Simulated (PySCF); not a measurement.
# One shape, several levels: Si2H3OF (SMILES F[Si]O[SiH3])

Aim: a comparison of 3 runs (MP2/pcseg-0, MP2/pcseg-1, MP2/pcseg-2) of Si2H3OF. 

The results are computed with PySCF 2.14.0.

### Step 1. Starting point

The species is Si2H3OF (7 atoms), meant as a singlet with charge 0. SMILES: `F[Si]O[SiH3]`. Geometry: relaxed at PBE0-D4/def2-TZVP. This is one conformer, not always the lowest.

Bond lengths: F1–Si2 1.617 Å, Si2–O3 1.630 Å, O3–Si4 1.657 Å, Si4–H5 1.482 Å, Si4–H6 1.483 Å, Si4–H7 1.483 Å. Angles: F1–Si2–O3 101.9°, Si2–O3–Si4 146.4°, O3–Si4–H5 107.7°, O3–Si4–H6 109.7°, O3–Si4–H7 109.7°, H5–Si4–H6 109.9°, H5–Si4–H7 109.9°, H6–Si4–H7 109.9°.

### Step 2. A single-point energy at MP2/pcseg-0 (run 1)

calc.py reads:

```python
from pyscf import gto, scf, mp

mol = gto.Mole()
mol.atom = '''
F        0.639300      -1.829500       1.608700
Si      -0.428700      -2.165500       0.441500
O       -0.538300      -0.736500      -0.334600
Si      -0.025600       0.837100      -0.406700
H       -0.705100       1.480700      -1.555500
H       -0.385700       1.537800       0.850000
H        1.444000       0.875800      -0.603300
'''
mol.max_memory = 1860
mol.spin = 0
mol.verbose = 3
mol.charge = 0
mol.basis = 'pcseg-0'
mol.build()

hf = scf.RHF(mol)
hf.conv_tol = 1e-10
hf.kernel()
if not hf.converged:
    hf = hf.newton().run(hf.mo_coeff, hf.mo_occ)

pt = mp.MP2(hf, frozen=12).run()
energy = pt.e_tot
print('E(%s) = %.9f' % ('MP2', energy))
```

Launch:

```sh
OMP_NUM_THREADS=1 python calc.py
```

What it wrote:

```text
converged SCF energy = -752.740823726191
E(RMP2) = -753.080244988223  E_corr = -0.339421262032228
E(SCS-RMP2) = -753.077403363973  E_corr = -0.336579637782294
E(MP2) = -753.080244988
```

It took 2.2 s on 1 thread of Intel Xeon at 2.50GHz (Skylake/Cascade Lake), shared host; peak memory 0.12 GiB.

### Step 3. A single-point energy at MP2/pcseg-1 (run 2)

input.py reads:

```python
from pyscf import gto, scf, mp

mol = gto.M(
    atom='''
F      1.208102    -3.457254     3.040002
Si    -0.810126    -4.092202     0.834314
O     -1.017240    -1.391783    -0.632302
Si    -0.048377     1.581890    -0.768552
H     -1.332446     2.798117    -2.939469
H     -0.728867     2.906021     1.606267
H      2.728765     1.655022    -1.140072
''',
    basis='pcseg-1',
    max_memory=1860,
    verbose=3,
    unit='bohr',
)

mf = scf.RHF(mol)
mf.conv_tol = 1e-10
mf.kernel()
if not mf.converged:
    mf = mf.newton().run(mf.mo_coeff, mf.mo_occ)

pt = mp.MP2(mf, frozen=12).run()
energy = pt.e_tot
print('E(%s) = %.9f' % ('MP2', energy))
```

Launch:

```sh
OMP_NUM_THREADS=1 python input.py
```

What it wrote:

```text
converged SCF energy = -753.929515578344
E(RMP2) = -754.467608899102  E_corr = -0.53809332075751
E(SCS-RMP2) = -754.459665005866  E_corr = -0.530149427522321
E(MP2) = -754.467608899
```

Wall time 4.8 s (1 thread of Intel Xeon at 2.50GHz (Skylake/Cascade Lake), shared host); peak memory 0.17 GiB.

### Step 4. The energy at MP2/pcseg-2 (run 3)

calc.py reads:

```python
# F[Si]O[SiH3]
from pyscf import gto, scf, mp

mol = gto.M(
    atom='''
F    0.639300  -1.829500   1.608700
Si  -0.428700  -2.165500   0.441500
O   -0.538300  -0.736500  -0.334600
Si  -0.025600   0.837100  -0.406700
H   -0.705100   1.480700  -1.555500
H   -0.385700   1.537800   0.850000
H    1.444000   0.875800  -0.603300
''',
    basis='pcseg-2',
    max_memory=1860,
    spin=0,
    verbose=3,
    charge=0,
)

mf = scf.RHF(mol)
mf.conv_tol = 1e-10
mf.kernel()
if not mf.converged:
    mf = mf.newton().run(mf.mo_coeff, mf.mo_occ)

pt = mp.MP2(mf, frozen=12).run()
e_tot = pt.e_tot
print('Final energy', e_tot)
```

Launch:

```sh
OMP_NUM_THREADS=1 python calc.py
```

What it wrote:

```text
converged SCF energy = -754.136090172793
E(RMP2) = -754.824836079591  E_corr = -0.688745906798491
E(SCS-RMP2) = -754.821945343426  E_corr = -0.685855170633147
Final energy -754.8248360795914
```

Run time: 38 s. Hardware: 1 thread of Intel Xeon at 2.50GHz (Skylake/Cascade Lake), shared host; peak memory 1.1 GiB.

### Step 5. Overview of the runs

```csv
run,level,energy (Eh),dipole moment (D) of the reference,HOMO energy (eV),LUMO energy (eV),wall time
1,MP2/pcseg-0,-753.080245,1.24,-10.32,1.62,2.2 s
2,MP2/pcseg-1,-754.467609,1.18,-10.37,1.31,4.8 s
3,MP2/pcseg-2,-754.824836,1.08,-10.34,1.25,38 s
```

### Step 6. Results

| quantity | value |
| --- | --- |
| run 3: total energy | -754.82484 Eh |
| run 3: dipole moment (Hartree–Fock density) | 1.08 D |
| run 3: HOMO energy (Hartree–Fock orbitals) | -10.34 eV |
| run 3: LUMO energy (Hartree–Fock orbitals) | 1.25 eV |
| run 3: HOMO–LUMO gap (Hartree–Fock orbitals) | 11.59 eV |
| run 3: correlation energy (12 core orbitals frozen) | -688.7 mEh |

What this shows: Over the runs the total energy spans 47.473 eV. All runs together took 46 s, the longest 38 s.
